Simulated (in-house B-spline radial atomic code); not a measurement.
**Rf⁴⁶⁺: excited configurations**

How much energy does it take to promote electrons of Rf⁴⁶⁺ to other shells? Each configuration is solved by itself and compared with the reference.

The numbers are computed with in-house B-spline radial atomic code version 1 (Dirac-Hartree-Fock, average of configuration, Fermi nucleus, basis-set limit), except any that are marked as measured or tabulated.

## Step 1: The system

| Property | Result |
| --- | --- |
| element | rutherfordium (Z = 104) |
| charge | +46 |
| electrons | 58 |
| configuration | [Kr] 4d10 4f12 |
| Hamiltonian | Dirac-Coulomb |
| nucleus | Fermi, rms radius 5.953 fm |

The outer shells:

[Kr] 4d10 4f12
```
[Kr] core
4d [↑↓][↑↓][↑↓][↑↓][↑↓]
4f [↑↓][↑↓][↑↓][↑↓][↑↓][↑ ][↑ ]
```

The boxes only draw the lowest term's filling; these runs average over all states of the configuration.

The configuration is taken from the isoelectronic series, and need not be the lowest at this charge.

Settings, as recorded:

```ini
Z = 104
electrons = 58.0
configuration = [Kr] 4d10 4f12
hamiltonian = dirac
method = hf
spin_polarised = False
nucleus = fermi
rms_radius = 5.953235317554127
mass_number = 267
atomic_mass = 267.121787
speed_of_light = 137.035999084
```

From the earlier run of the reference: total energy -37453.214563 hartree. Levels, eight at most:

| orbital | occupation | energy (eV) | <r> (bohr) |
| --- | --- | --- | --- |
| 3d5/2 | 6 | -6887.47 | 0.1205 |
| 4s1/2 | 2 | -4019.89 | 0.2569 |
| 4p1/2 | 2 | -3805.91 | 0.2529 |
| 4p3/2 | 4 | -3297.79 | 0.2881 |
| 4d3/2 | 4 | -2965.32 | 0.2788 |
| 4d5/2 | 6 | -2874.48 | 0.2886 |
| 4f5/2 | 5.14286 | -2451.68 | 0.2653 |
| 4f7/2 | 6.85714 | -2425.26 | 0.2697 |

## Step 2: [Kr] 4d9 4f12 6d1

Settings: those of step 1 with these lines changed.

```diff
@@ -2,3 +2,3 @@
 electrons = 58.0
-configuration = [Kr] 4d10 4f12
+configuration = [Kr] 4d9 4f12 6d1
 hamiltonian = dirac
```

From the run's result record (rounded, not every field):

```text
{
  "status": "converged",
  "scf [iteration, energy, orbital gradient]": [
    [1, -37182.4967004, 8.13],
    [2, -37368.8959275, 2.44],
    [3, -37383.0682111, 0.86],
    [4, -37384.9692023, 0.303],
    [5, -37385.2252894, 0.0877],
    [6, -37385.2495046, 0.00255],
    [7, -37385.2495204, 3.54e-05],
    [8, -37385.2495204, 6.47e-07]
  ],
  "energy [hartree]": {"total": -37385.2495204, "kinetic": 49879.6461351, "nuclear": -96015.1207263, "coulomb": 9252.96497281, "exact_exchange": -502.73990204},
  "breit [hartree]": {"gaunt": 65.13323, "retardation": -6.676489, "frequency_dependence": -1.804491},
  "qed [hartree]": {"self_energy": 59.06673, "uehling": -18.18624, "wichmann_kroll": 1.093036},
  "recoil [hartree]": 0.04111914,
  "total_with_corrections [hartree]": -37286.5826221,
  "orbitals [hartree, bohr; first row names the columns]": [
    ["name", "occ", "eps", "<r>"],
    ["1s1/2", 2.0, -5880.7123, 0.011244],
    ["2s1/2", 2.0, -1218.211, 0.046216],
    ["2p1/2", 2.0, -1181.9714, 0.036661],
    ["2p3/2", 4.0, -917.14543, 0.048618],
    ["3s1/2", 2.0, -372.86729, 0.12094],
    ["3p1/2", 2.0, -356.21685, 0.1127],
    ["3p3/2", 4.0, -292.2914, 0.13368],
    ["3d3/2", 4.0, -266.93632, 0.11463],
    ["3d5/2", 6.0, -255.0974, 0.12058],
    ["4s1/2", 2.0, -149.23771, 0.25633],
    ["4p1/2", 2.0, -141.35115, 0.25222],
    ["4p3/2", 4.0, -122.55792, 0.28717],
    ["4d3/2", 3.6, -110.47684, 0.27747],
    ["4d5/2", 5.4, -107.11059, 0.28712],
    ["4f5/2", 5.1429, -91.609279, 0.26365],
    ["4f7/2", 6.8571, -90.62755, 0.26805],
    ["6d3/2", 0.4, -39.267636, 0.84263],
    ["6d5/2", 0.6, -38.633408, 0.85735]
  ],
  "sum_r [bohr^k]": {"-1": 923.646, "1": 11.32732, "2": 3.611368},
  "energy_minus_base [hartree]": 67.9650429,
  "energy_minus_base_with_corrections [hartree]": 67.8762762
}
```

Wall time 0.7 s (1 thread, shared host).

energy_minus_base is the energy less that of the reference run.

## Step 3: Configuration [Kr] 4d9 4f12 5s1

Settings: those of step 2 with these lines changed.

```diff
@@ -2,3 +2,3 @@
 electrons = 58.0
-configuration = [Kr] 4d9 4f12 6d1
+configuration = [Kr] 4d9 4f12 5s1
 hamiltonian = dirac
```

Main fields:

```text
{
  "status": "converged",
  "scf [iteration, energy, orbital gradient]": [
    [1, -37221.3252226, 8.93],
    [2, -37405.957067, 2.57],
    [3, -37420.1090455, 0.938],
    [4, -37422.0024491, 0.34],
    [5, -37422.2573232, 0.0921],
    [6, -37422.2813788, 0.00287],
    [7, -37422.2813939, 3.29e-05],
    [8, -37422.2813939, 7.39e-07]
  ],
  "energy [hartree]": {"total": -37422.2813939, "kinetic": 49942.2599044, "nuclear": -96163.2737955, "coulomb": 9302.29694772, "exact_exchange": -503.564450559},
  "breit [hartree]": {"gaunt": 65.20635, "retardation": -6.684528, "frequency_dependence": -1.802445},
  "qed [hartree]": {"self_energy": 59.16301, "uehling": -18.21796, "wichmann_kroll": 1.094786},
  "recoil [hartree]": 0.04117035,
  "total_with_corrections [hartree]": -37323.4810145,
  "orbitals [hartree, bohr; first row names the columns]": [
    ["name", "occ", "eps", "<r>"],
    ["1s1/2", 2.0, -5879.5994, 0.011244],
    ["2s1/2", 2.0, -1217.2652, 0.046217],
    ["2p1/2", 2.0, -1180.9728, 0.036662],
    ["2p3/2", 4.0, -916.1799, 0.048621],
    ["3s1/2", 2.0, -372.01002, 0.12094],
    ["3p1/2", 2.0, -355.32238, 0.11271],
    ["3p3/2", 4.0, -291.4123, 0.1337],
    ["3d3/2", 4.0, -266.03858, 0.11465],
    ["3d5/2", 6.0, -254.20393, 0.1206],
    ["4s1/2", 2.0, -148.50042, 0.2564],
    ["4p1/2", 2.0, -140.56097, 0.25237],
    ["4p3/2", 4.0, -121.80079, 0.28753],
    ["4d3/2", 3.6, -109.69547, 0.27782],
    ["4d5/2", 5.4, -106.33836, 0.28754],
    ["4f5/2", 5.1429, -90.815051, 0.26407],
    ["4f7/2", 6.8571, -89.836643, 0.26849],
    ["5s1/2", 1.0, -75.93419, 0.47126]
  ],
  "sum_r [bohr^k]": {"-1": 925.0714, "1": 10.95788, "2": 3.052348},
  "energy_minus_base [hartree]": 30.9331694,
  "energy_minus_base_with_corrections [hartree]": 30.9778838
}
```

It took 0.65 s on 1 thread, shared host.

## Step 4: Configuration [Kr] 4d10 4f11 7d1

Settings: those of step 3 with these lines changed.

```diff
@@ -2,3 +2,3 @@
 electrons = 58.0
-configuration = [Kr] 4d9 4f12 5s1
+configuration = [Kr] 4d10 4f11 7d1
 hamiltonian = dirac
```

Main fields:

```text
{
  "status": "converged",
  "scf [iteration, energy, orbital gradient]": [
    [1, -37193.2645315, 8.12],
    [2, -37376.0131781, 2.1],
    [3, -37389.2394676, 0.772],
    [4, -37391.0391979, 0.283],
    [5, -37391.2875087, 0.0738],
    [6, -37391.3098481, 0.00208],
    [7, -37391.3098578, 2.98e-05],
    [8, -37391.3098578, 4.75e-07]
  ],
  "energy [hartree]": {"total": -37391.3098579, "kinetic": 49889.4943726, "nuclear": -96006.5094901, "coulomb": 9229.60166157, "exact_exchange": -503.896401952},
  "breit [hartree]": {"gaunt": 65.21171, "retardation": -6.688211, "frequency_dependence": -1.80545},
  "qed [hartree]": {"self_energy": 59.06969, "uehling": -18.18558, "wichmann_kroll": 1.092998},
  "recoil [hartree]": 0.04113061,
  "total_with_corrections [hartree]": -37292.5735612,
  "orbitals [hartree, bohr; first row names the columns]": [
    ["name", "occ", "eps", "<r>"],
    ["1s1/2", 2.0, -5880.789, 0.011244],
    ["2s1/2", 2.0, -1218.4103, 0.046221],
    ["2p1/2", 2.0, -1182.1322, 0.036665],
    ["2p3/2", 4.0, -917.36521, 0.048627],
    ["3s1/2", 2.0, -373.37262, 0.12096],
    ["3p1/2", 2.0, -356.69758, 0.11272],
    ["3p3/2", 4.0, -292.80069, 0.1337],
    ["3d3/2", 4.0, -267.41298, 0.11453],
    ["3d5/2", 6.0, -255.58784, 0.12047],
    ["4s1/2", 2.0, -149.76126, 0.25622],
    ["4p1/2", 2.0, -141.90165, 0.25211],
    ["4p3/2", 4.0, -123.07524, 0.28695],
    ["4d3/2", 4.0, -110.8714, 0.2774],
    ["4d5/2", 6.0, -107.49534, 0.28707],
    ["4f5/2", 4.7143, -92.143688, 0.26329],
    ["4f7/2", 6.2857, -91.157294, 0.26768],
    ["7d3/2", 0.4, -27.718398, 1.215],
    ["7d5/2", 0.6, -27.344216, 1.2324]
  ],
  "sum_r [bohr^k]": {"-1": 923.5632, "1": 11.71153, "2": 4.487136},
  "energy_minus_base [hartree]": 61.9047054,
  "energy_minus_base_with_corrections [hartree]": 61.8853371
}
```

Wall time 0.72 s (1 thread, shared host).

## Step 5: Run with [Kr] 4d9 4f12 7p1

Settings: those of step 4 with these lines changed.

```diff
@@ -2,3 +2,3 @@
 electrons = 58.0
-configuration = [Kr] 4d10 4f11 7d1
+configuration = [Kr] 4d9 4f12 7p1
 hamiltonian = dirac
```

Main fields:

```text
{
  "status": "converged",
  "scf [iteration, energy, orbital gradient]": [
    [1, -37173.1834353, 8.18],
    [2, -37360.3874441, 2.31],
    [3, -37374.2432449, 0.822],
    [4, -37376.1168239, 0.299],
    [5, -37376.3731047, 0.0828],
    [6, -37376.3965598, 0.00262],
    [7, -37376.3965749, 3.48e-05],
    [8, -37376.3965749, 7.25e-07]
  ],
  "energy [hartree]": {"total": -37376.3965749, "kinetic": 49873.1787084, "nuclear": -95980.0876878, "coulomb": 9233.13819251, "exact_exchange": -502.62578801},
  "breit [hartree]": {"gaunt": 65.13751, "retardation": -6.676464, "frequency_dependence": -1.805914},
  "qed [hartree]": {"self_energy": 59.07161, "uehling": -18.18718, "wichmann_kroll": 1.093106},
  "recoil [hartree]": 0.04111387,
  "total_with_corrections [hartree]": -37277.7227918,
  "orbitals [hartree, bohr; first row names the columns]": [
    ["name", "occ", "eps", "<r>"],
    ["1s1/2", 2.0, -5881.0701, 0.011244],
    ["2s1/2", 2.0, -1218.598, 0.046216],
    ["2p1/2", 2.0, -1182.3565, 0.03666],
    ["2p3/2", 4.0, -917.53312, 0.048618],
    ["3s1/2", 2.0, -373.23256, 0.12094],
    ["3p1/2", 2.0, -356.5861, 0.11269],
    ["3p3/2", 4.0, -292.65313, 0.13367],
    ["3d3/2", 4.0, -267.30196, 0.11462],
    ["3d5/2", 6.0, -255.46091, 0.12058],
    ["4s1/2", 2.0, -149.56663, 0.25629],
    ["4p1/2", 2.0, -141.68101, 0.25217],
    ["4p3/2", 4.0, -122.8801, 0.28709],
    ["4d3/2", 3.6, -110.79519, 0.2774],
    ["4d5/2", 5.4, -107.4267, 0.28705],
    ["4f5/2", 5.1429, -91.933618, 0.26354],
    ["4f7/2", 6.8571, -90.950805, 0.26794],
    ["7p1/2", 0.33333, -31.30588, 1.1112],
    ["7p3/2", 0.66667, -29.396028, 1.1843]
  ],
  "sum_r [bohr^k]": {"-1": 923.3091, "1": 11.63319, "2": 4.297962},
  "energy_minus_base [hartree]": 76.8179884,
  "energy_minus_base_with_corrections [hartree]": 76.7361065
}
```

Run time: 0.72 s. Hardware: 1 thread, shared host.

## Step 6: Configuration [Kr] 4d9 4f12 7g1

Settings: those of step 5 with these lines changed.

```diff
@@ -2,3 +2,3 @@
 electrons = 58.0
-configuration = [Kr] 4d9 4f12 7p1
+configuration = [Kr] 4d9 4f12 7g1
 hamiltonian = dirac
```

Main fields:

```text
{
  "status": "converged",
  "scf [iteration, energy, orbital gradient]": [
    [1, -37166.1741724, 8.14],
    [2, -37353.9750327, 2.31],
    [3, -37367.6970964, 0.825],
    [4, -37369.5616821, 0.293],
    [5, -37369.8185791, 0.0829],
    [6, -37369.841751, 0.00259],
    [7, -37369.8417665, 3.92e-05],
    [8, -37369.8417665, 7.13e-07]
  ],
  "energy [hartree]": {"total": -37369.8417665, "kinetic": 49863.5276082, "nuclear": -95959.4522407, "coulomb": 9228.69464376, "exact_exchange": -502.611777757},
  "breit [hartree]": {"gaunt": 65.10844, "retardation": -6.672238, "frequency_dependence": -1.804468},
  "qed [hartree]": {"self_energy": 59.06712, "uehling": -18.1866, "wichmann_kroll": 1.093058},
  "recoil [hartree]": 0.04111258,
  "total_with_corrections [hartree]": -37271.195349,
  "orbitals [hartree, bohr; first row names the columns]": [
    ["name", "occ", "eps", "<r>"],
    ["1s1/2", 2.0, -5881.2521, 0.011244],
    ["2s1/2", 2.0, -1218.7319, 0.046216],
    ["2p1/2", 2.0, -1182.4988, 0.03666],
    ["2p3/2", 4.0, -917.66274, 0.048617],
    ["3s1/2", 2.0, -373.3151, 0.12093],
    ["3p1/2", 2.0, -356.67168, 0.11268],
    ["3p3/2", 4.0, -292.72921, 0.13366],
    ["3d3/2", 4.0, -267.38912, 0.11461],
    ["3d5/2", 6.0, -255.54506, 0.12056],
    ["4s1/2", 2.0, -149.61468, 0.25629],
    ["4p1/2", 2.0, -141.72939, 0.25217],
    ["4p3/2", 4.0, -122.92761, 0.2871],
    ["4d3/2", 3.6, -110.84759, 0.27739],
    ["4d5/2", 5.4, -107.47872, 0.28704],
    ["4f5/2", 5.1429, -91.987878, 0.26353],
    ["4f7/2", 6.8571, -91.004666, 0.26792],
    ["7g7/2", 0.44444, -23.49711, 1.2783],
    ["7g9/2", 0.55556, -23.462133, 1.281]
  ],
  "sum_r [bohr^k]": {"-1": 923.1107, "1": 11.75263, "2": 4.658141},
  "energy_minus_base [hartree]": 83.3727968,
  "energy_minus_base_with_corrections [hartree]": 83.2635494
}
```

Wall time 0.9 s (1 thread, shared host).

## Step 7: All configurations in order

| net move | configuration | energy above the reference (eV) | with Breit, QED, recoil (eV) | largest <r> (bohr) |
| --- | --- | --- | --- | --- |
| 4d → 5s | [Kr] 4d9 4f12 5s1 | 841.73 | 842.95 | 0.471 |
| 4f → 7d | [Kr] 4d10 4f11 7d1 | 1684.51 | 1683.99 | 1.23 |
| 4d → 6d | [Kr] 4d9 4f12 6d1 | 1849.42 | 1847.01 | 0.857 |
| 4d → 7p | [Kr] 4d9 4f12 7p1 | 2090.32 | 2088.10 | 1.18 |
| 4d → 7g | [Kr] 4d9 4f12 7g1 | 2268.69 | 2265.72 | 1.28 |

Quantum defects of the promoted electron, δ = n − ζ/√(−2ε) with ζ = 47 and ε its orbital energy in hartree:

| promotion | δ |
| --- | --- |
| 4d → 5s | 1.186 |
| 4f → 7d | 0.662 |
| 4d → 6d | 0.671 |
| 4d → 7p | 0.936 |
| 4d → 7g | 0.141 |

What this shows: At the bottom stands 4d → 5s (841.73 eV), at the top 4d → 7g (2268.69 eV). The defect is largest for 5s (1.19) and least for 7g (0.14): low angular momentum penetrates the core, high angular momentum stays outside it. Two partly filled shells share a symmetry and can mix in the average, which may lower the energy, for: 4d → 6d. These are averages over configurations, without correlation, not spectroscopic levels.
